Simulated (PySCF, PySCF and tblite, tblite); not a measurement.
# C4H7NSe: a path driven as rotation about a bond, and NMR exchange, part 2 of 2

PySCF and tblite. Atoms count from 0. The steps go on from the part before.

### 8 Shieldings, saddle of leg 1: PBE0/pcSseg-1

Job settings and geometry (Å):

```
{"job": {"kind": "nmr", "xc": "PBE0", "basis": "pcSseg-1", "pop": false}, "charge": 0, "multiplicity": 1}
C     -1.898541     0.058074     0.645797
C     -0.894713    -0.674808     0.206740
N      0.318258    -0.104858    -0.268027
C      1.309187     0.206762     0.730687
C      0.494618     0.094284    -1.566827
Se     1.920414     0.787193    -2.376020
H     -2.804349    -0.392236     1.009863
H     -1.850879     1.134348     0.652544
H     -0.930585    -1.758660     0.189022
H      2.204569     0.577844     0.234979
H      0.929897     0.969286     1.413466
H      1.555258    -0.689288     1.303938
H     -0.353136    -0.207940    -2.176162
```

Output:

```text
coarse grid: 50480 points
cycle   1  E = -2612.0206981324  dE = -1.819e-01  |g| = 7.149e-01  |ddm| = 3.337e+00
cycle   2  E = -2611.8834215896  dE =  1.373e-01  |g| = 8.467e-01  |ddm| = 1.480e+00
cycle   3  E = -2612.0317033200  dE = -1.483e-01  |g| = 4.467e-01  |ddm| = 1.355e+00
cycle   4  E = -2612.0802424605  dE = -4.854e-02  |g| = 4.550e-02  |ddm| = 4.546e-01
cycle   5  E = -2612.0804790270  dE = -2.366e-04  |g| = 1.567e-02  |ddm| = 4.299e-02
cycle   6  E = -2612.0805344701  dE = -5.544e-05  |g| = 6.412e-03  |ddm| = 2.034e-02
cycle   7  E = -2612.0805426249  dE = -8.155e-06  |g| = 1.822e-03  |ddm| = 4.837e-03
final grid: 106504 points
cycle   8  E = -2612.0805683693  dE =  2.056e-06  |g| = 3.280e-03  |ddm| = 6.506e-03
cycle   9  E = -2612.0805584684  dE =  9.901e-06  |g| = 6.773e-03  |ddm| = 1.176e-02
cycle  10  E = -2612.0805714007  dE = -1.293e-05  |g| = 8.086e-04  |ddm| = 7.875e-03
cycle  11  E = -2612.0805715276  dE = -1.269e-07  |g| = 1.182e-04  |ddm| = 5.504e-04
cycle  12  E = -2612.0805715312  dE = -3.646e-09  |g| = 1.990e-05  |ddm| = 1.230e-04
cycle  13  E = -2612.0805715313  dE = -9.595e-11  |g| = 3.299e-06  |ddm| = 2.078e-05
converged SCF energy = -2612.0805715313

GIAO shielding tensors (ppm)
atom      isotropic    diamagn.    paramagn.     s11        s22        s33       span
  0 C       58.194     254.406    -196.212    -60.687     71.640    163.629    224.315
  1 C       35.204     254.801    -219.597    -82.375     63.179    124.807    207.182
  2 N       79.917     331.198    -251.280    -61.415    140.552    160.615    222.030
  3 C      148.389     246.759     -98.371    121.141    145.594    178.431     57.291
  4 C      -23.242     252.554    -275.796   -195.867      7.632    118.509    314.376
  5 Se    1002.021    2999.125   -1997.104    -81.047   1003.073   2084.037   2165.084
  6 H       25.966      29.187      -3.221     23.275     25.861     28.762      5.487
  7 H       25.999      31.575      -5.576     21.561     25.628     30.806      9.245
  8 H       24.871      30.986      -6.115     22.958     24.603     27.052      4.094
  9 H       25.741      29.146      -3.405     19.082     27.943     30.197     11.115
 10 H       29.058      30.366      -1.308     24.158     27.837     35.179     11.021
 11 H       28.967      29.582      -0.615     24.693     27.071     35.138     10.445
 12 H       22.023      30.100      -8.077     16.554     17.760     31.755     15.201
```

It took 14 s on 1 thread of Intel Xeon 6975P-C, shared host; peak memory 0.78 GiB.

Key values: HOMO -5.63 eV, LUMO -1.04 eV; dipole 5.07 D.

### 9 Shieldings, end: PBE0/pcSseg-1

Job settings and geometry (Å):

```
{"job": {"kind": "nmr", "xc": "PBE0", "basis": "pcSseg-1", "pop": false}, "charge": 0, "multiplicity": 1}
C     -2.103062    -0.242195     0.194715
C     -0.842120    -0.480253     0.537515
N      0.302763     0.023678    -0.067154
C      1.561686    -0.087325     0.633610
C      0.295466     0.606566    -1.267941
Se     1.703330     1.321857    -2.086396
H     -2.902489    -0.706778     0.740932
H     -2.391049     0.408262    -0.611041
H     -0.627489    -1.123665     1.379969
H      2.288308    -0.612502     0.009877
H      1.958722     0.909416     0.837711
H      1.430076    -0.621187     1.570719
H     -0.662172     0.618271    -1.773681
```

Output:

```text
coarse grid: 50480 points
cycle   1  E = -2612.0268984821  dE = -1.538e-01  |g| = 7.279e-01  |ddm| = 3.354e+00
cycle   2  E = -2611.9065273815  dE =  1.204e-01  |g| = 8.273e-01  |ddm| = 1.330e+00
cycle   3  E = -2612.0422302570  dE = -1.357e-01  |g| = 4.298e-01  |ddm| = 1.210e+00
cycle   4  E = -2612.0869773685  dE = -4.475e-02  |g| = 5.240e-02  |ddm| = 4.261e-01
cycle   5  E = -2612.0872931039  dE = -3.157e-04  |g| = 2.266e-02  |ddm| = 6.696e-02
cycle   6  E = -2612.0874417043  dE = -1.486e-04  |g| = 5.964e-03  |ddm| = 3.323e-02
cycle   7  E = -2612.0874505133  dE = -8.809e-06  |g| = 2.096e-03  |ddm| = 5.926e-03
final grid: 106504 points
cycle   8  E = -2612.0874159492  dE =  1.755e-06  |g| = 3.363e-03  |ddm| = 6.114e-03
cycle   9  E = -2612.0874089636  dE =  6.986e-06  |g| = 6.278e-03  |ddm| = 9.400e-03
cycle  10  E = -2612.0874188343  dE = -9.871e-06  |g| = 8.349e-04  |ddm| = 6.126e-03
cycle  11  E = -2612.0874189977  dE = -1.634e-07  |g| = 1.219e-04  |ddm| = 7.322e-04
cycle  12  E = -2612.0874190024  dE = -4.720e-09  |g| = 2.635e-05  |ddm| = 1.581e-04
cycle  13  E = -2612.0874190025  dE = -1.082e-10  |g| = 3.213e-06  |ddm| = 1.721e-05
converged SCF energy = -2612.0874190025

GIAO shielding tensors (ppm)
atom      isotropic    diamagn.    paramagn.     s11        s22        s33       span
  0 C       88.487     255.745    -167.258     -7.127     97.331    175.257    182.384
  1 C       44.015     253.401    -209.386    -66.324     82.157    116.212    182.536
  2 N       68.109     331.689    -263.579    -91.943    111.704    184.567    276.510
  3 C      140.989     245.491    -104.502    122.230    129.451    171.286     49.056
  4 C      -21.643     253.683    -275.326   -195.018     -5.684    135.772    330.790
  5 Se     610.237    2999.413   -2389.176   -908.070    664.494   2074.286   2982.357
  6 H       27.079      29.224      -2.144     25.414     25.555     30.269      4.855
  7 H       26.516      32.212      -5.696     23.868     25.081     30.599      6.731
  8 H       25.223      31.820      -6.597     21.579     24.391     29.700      8.121
  9 H       27.783      28.976      -1.193     22.927     27.191     33.232     10.305
 10 H       27.832      28.949      -1.118     23.178     27.009     33.308     10.130
 11 H       28.801      30.134      -1.332     24.701     28.447     33.257      8.556
 12 H       21.198      31.883     -10.686     15.160     16.268     32.165     17.006
```

It took 14 s on 1 thread of Intel Xeon 6975P-C, shared host; peak memory 0.71 GiB.

In short: HOMO -5.85 eV, LUMO -1.71 eV; dipole 3.96 D.

### 10 Kinetics and line shapes

Job settings and geometry (Å):

```
{"job": {"smiles": "C=CN(C)C=[Se]", "charge": 0, "mult": 1, "motion": "rotation", "what": "enamine", "atoms": [1, 2], "drives": [{"terms": [["t", [0, 1, 2, 3], 0.25], ["t", [0, 1, 2, 4], 0.25], ["t", [8, 1, 2, 3], 0.25], ["t", [8, 1, 2, 4], 0.25]], "by": 180, "n": 12}], "flip": [1, 2], "study": "path", "level": {"kind": "nmr", "xc": "PBE0", "basis": "pcSseg-1"}, "fields": [100, 250, 360], "first": 4, "seed": 829, "kind": "path"}, "charge": 0, "multiplicity": 1}
C     -1.658506    -0.247807     1.089264
C     -1.063482    -0.391928    -0.089686
N      0.242150    -0.033936    -0.387473
C      1.050233     0.548599     0.656510
C      0.727523    -0.229553    -1.617140
Se     2.354570     0.147740    -2.225987
H     -2.678674    -0.559343     1.214973
H     -1.176648     0.171535     1.952813
H     -1.599688    -0.821065    -0.925197
H      2.039313     0.766034     0.258281
H      0.594910     1.474430     1.010387
H      1.145309    -0.148810     1.489690
H      0.018600    -0.675409    -2.309595
```

Output:

```text
stationary points (kcal/mol above the start)
  n  kind          group   xTB      DFT    lowest mode
  0  minimum      Cs       0.00     0.00      70.6
  1  saddle       C1       7.05     7.54    -135.7
  2  minimum      C1       1.59     3.19      63.1

GFN2-xTB energies: T/K, barrier G, reaction G (kcal/mol), k forward, k back (1/s)
 150.00     6.14     1.27   7.09e+03   2.55e+05
 200.00     6.13     1.21   1.65e+06   1.74e+07
 250.00     6.14     1.15   4.43e+07   2.24e+08
 298.15     6.17     1.09   3.73e+08   1.18e+09
 350.00     6.21     1.04   1.92e+09   4.27e+09
 400.00     6.27     0.98   6.25e+09   1.08e+10
 500.00     6.42     0.89   3.26e+10   3.98e+10

PBE0/pcSseg-1 + D3(BJ) energies: T/K, barrier G, reaction G (kcal/mol), k forward, k back (1/s)
 150.00     6.62     2.87   1.41e+03   1.08e+07
 200.00     6.61     2.81   4.93e+05   2.89e+08
 250.00     6.63     2.75   1.68e+07   2.12e+09
 298.15     6.65     2.69   1.66e+08   7.78e+09
 350.00     6.69     2.63   9.63e+08   2.13e+10
 400.00     6.75     2.58   3.42e+09    4.4e+10
 500.00     6.90     2.48   2.01e+10   1.22e+11
```

Barriers by level (kcal/mol; entropies in cal/(mol K)). Zero-point and thermal terms come from xTB in every row. ΔG‡ leaves symmetry out; the rate counts equivalent paths (a factor of 2); effective ΔG‡, where given, is the barrier that would give that rate by Eyring's equation alone:

| level | ΔE‡ | with zero-point | ΔH‡ | ΔS‡ | ΔG‡ (298 K) | ΔE of reaction | k at 298 K (1/s) | effective ΔG‡ |
| --- | --- | --- | --- | --- | --- | --- | --- | --- |
| GFN2-xTB | 7.06 | 6.22 | 6.06 | -0.4 | 6.17 | 1.59 | 3.7e+08 | 5.76 |
| PBE0/pcSseg-1 + D3(BJ) | 7.54 | 6.70 | 6.54 | -0.4 | 6.65 | 3.19 | 1.7e+08 | 6.24 |

Sites that the driver pairs across this motion, and where their lines would merge (no couplings; faster rotations or exchange between molecules can average them sooner):

| nucleus | sites: shielding (ppm) | proton frequency (MHz) | spread (Hz) | coalescence (K) | lines at 298 K |
| --- | --- | --- | --- | --- | --- |
| 77Se | Se5: 799; Se5 (end): 610 | 360 | 13031 | not given | – |
| 13C | C3: 154.1; C3 (end): 141.0 | 360 | 1186 | not given | – |
| 13C | C4: -26.3; C4 (end): -21.6 | 360 | 425 | not given | – |
| 13C | C1: 39.9; C1 (end): 44.0 | 360 | 372 | not given | – |
| 15N | N2: 61.1; N2 (end): 68.1 | 360 | 254 | not given | – |
| 1H | H12: 21.68; H12 (end): 21.20 | 360 | 175 | not given | – |
| 1H | H7: 27.00; H7 (end): 26.52 | 360 | 173 | not given | – |
| 13C | C0: 86.7; C0 (end): 88.5 | 360 | 162 | not given | – |

A dash: the driver gave no coalescence for this row (it judged the minor form too scarce).

Rows that set an atom against itself at the end compare its shielding in the two forms.

### 11 Results

This closing draws on all 2 parts.

| quantity | value |
| --- | --- |
| barrier (PBE0/pcSseg-1 + D3(BJ)) | ΔE‡ 7.5, ΔG‡(298 K) 6.7 kcal/mol |
| barrier (GFN2-xTB) | ΔE‡ 7.1 kcal/mol |
| rate at 298 K | 1.7e+08 s⁻¹ |
| end of the path | 3.2 kcal/mol from the start |

What this shows: The barrier is 7.5 kcal/mol at the DFT level (xTB: 7.1); with thermal terms and the count of paths the DFT value gives a rate of 1.7e+08 s⁻¹ at 298 K. An error of 1.4 kcal/mol changes that rate tenfold.
